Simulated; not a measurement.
**Zn2SeS (R3m): frozen displacement of one atom from a Python script**

Wanted for Zn2SeS (R3m): a frozen displacement of one atom.

Program: an electronic-structure code through its Python package. Level of theory: DFT r2SCAN, plane waves, PAW. These are calculated values, not measurements.

**1. The system**

The structure is trigonal, space group R3m (No. 160). The conventional cell has a = 3.907 Å, b = 3.907 Å, c = 19.151 Å, α = 90.00°, β = 90.00°, γ = 120.00°. Zn (site symmetry 3m) has 1 S at 2.33 Å and 3 Se at 2.42 Å in its first shell of neighbours. Around Zn (site symmetry 3m) lie 3 S at 2.37 Å and 1 Se at 2.45 Å. Se (site symmetry 3m) has 4 Zn at 2.42 to 2.45 Å in its first shell of neighbours. S (site symmetry 3m) has 4 Zn at 2.33 to 2.37 Å in its first shell of neighbours.

The script reads zn2ses.extxyz:

```xyz
4
Lattice="1.95374963 1.12799788 6.38365316 -1.95374963 1.12799788 6.38365316 0.0 -2.25599575 6.38365316" Properties=species:S:1:pos:R:3 pbc="T T T"
Zn    0.00000000   -0.00000000    0.07169851
Zn    0.00000000   -0.00000000    9.50610328
Se    0.00000000   -0.00000000   11.96029012
S     0.00000000   -0.00000000    2.40058828
```

**2. The code**

zn2ses_push.py reads:

```python
# -*- coding: utf-8 -*-
import dft
import numpy as np

xtal = dft.Crystal.from_extxyz("zn2ses.extxyz")

inverse = np.linalg.inv(np.array(xtal.lattice.vectors))
home = np.array(xtal.sites[0].position)
values = np.linspace(-0.05, 0.05, 5)
energies, pulls = [], []
for shift in values:
    moved = xtal.move(0, to=home + shift * inverse[0])
    calculation = (
        moved.calculation()
        .kpoints(6, center="gamma")
        .occupations(dft.OccupationsMethod.FIXED)
        .pseudopotentials("paw")
        .basis(21 * dft.Ha)
        .functional("r2scan")
        .forces()
    )
    data = calculation.run().report
    energies.append(data["free_energy_ev"])
    pulls.append(data["forces_ev_ang"][0][0])

print("shift (A)   dE (eV)   force along x (eV/A)")
for shift, e, f in zip(values, energies, pulls):
    print(f"{shift:8.3f} {e - energies[2]:10.5f} {f:12.4f}")
print(f"stiffness from energies {2 * np.polyfit(values, energies, 2)[0]:.3f}, from forces {-np.polyfit(values, pulls, 1)[0]:.3f} eV/A^2")
```

**3. The input behind the calls**

The package turns the script's settings into the engine's input (first run):

```yaml
crystal:
  lattice:
    - [1.95374963, 1.12799788, 6.38365316]
    - [-1.95374963, 1.12799788, 6.38365316]
    - [0.0, -2.25599575, 6.38365316]
  atoms:
    - { symbol: Zn, position: [-0.009052047799622077, 0.016539767667541956, 0.003743859950555095] }
    - { symbol: Zn, position: [0.49637738912673596, 0.49637738912673596, 0.4963773913269945] }
    - { symbol: Se, position: [0.6245269389671406, 0.6245269389671406, 0.624526941735439] }
    - { symbol: S, position: [0.1253508096531686, 0.1253508096531686, 0.12535081020880268] }
basis:
  ecutwfc: 571.4391111657479
kpoints:
  mp_grid:
    grid: [6, 6, 6]
    shift: [0.0, 0.0, 0.0]
hamiltonian:
  xc: r2scan
  pseudopotentials:
    kind: paw
scf:
  occupations:
    method: fixed
output:
  forces: true
```

**4. Launch**

The run is started by

```console
> python zn2ses_push.py
```

What it wrote:

```text
shift (A)   dE (eV)   force along x (eV/A)
  -0.050    0.00769       0.3080
  -0.025    0.00192       0.1536
   0.000    0.00000       0.0000
   0.025    0.00192      -0.1536
   0.050    0.00769      -0.3080
stiffness from energies 6.149, from forces 6.156 eV/A^2
```

Wall time 4.8 min (1 thread of Arm Neoverse V2, shared host); peak memory 0.79 GiB.

**5. Inputs of later runs**

The engine's inputs for some of the other runs:

Run 2, against run 1:

```diff
@@ -7 +7 @@
-    - { symbol: Zn, position: [-0.009052047799622077, 0.016539767667541956, 0.003743859950555095] }
+    - { symbol: Zn, position: [-0.0026540939328310686, 0.010141813800750948, 0.003743859950555095] }
```

Run 4, against run 1:

```diff
@@ -7 +7 @@
-    - { symbol: Zn, position: [-0.009052047799622077, 0.016539767667541956, 0.003743859950555095] }
+    - { symbol: Zn, position: [0.01014181380075095, -0.0026540939328310704, 0.0037438599505550943] }
```

Run 5, against run 1:

```diff
@@ -7 +7 @@
-    - { symbol: Zn, position: [-0.009052047799622077, 0.016539767667541956, 0.003743859950555095] }
+    - { symbol: Zn, position: [0.016539767667541956, -0.009052047799622077, 0.0037438599505550943] }
```

**6. What each run gave**

From the records of these 5 runs:

```
run  shift of atom 1 from run 1 (Å)  energy from run 3 (meV/atom)  gap on the mesh (eV)  SCF cycles  CPU time (s)
  1                           0.000                          1.92                  2.00           9            65
  2                           0.025                          0.48                  2.02           9            66
  3                           0.050                          0.00                  2.04           9            21
  4                           0.075                          0.48                  2.02           9            66
  5                           0.100                          1.92                  2.00           9            68
```

**7. Summary of results**

```
                                    quantity          value
                               runs compared              5
                             range of energy  1.92 meV/atom
lowest point, shift of atom 1 from run 1 (Å)          0.050
```

What this shows: The curvature of the energy gives 6.149 eV/Å² and the slope of the force 6.156 eV/Å², a positive curvature. The structure comes from a database of computed cells and needn't be a stable or known phase. All periodic images of the atom move with it, so the curvature is one diagonal element of the zone-centre force constants and no normal mode; a positive value doesn't exclude soft modes in which several atoms move.
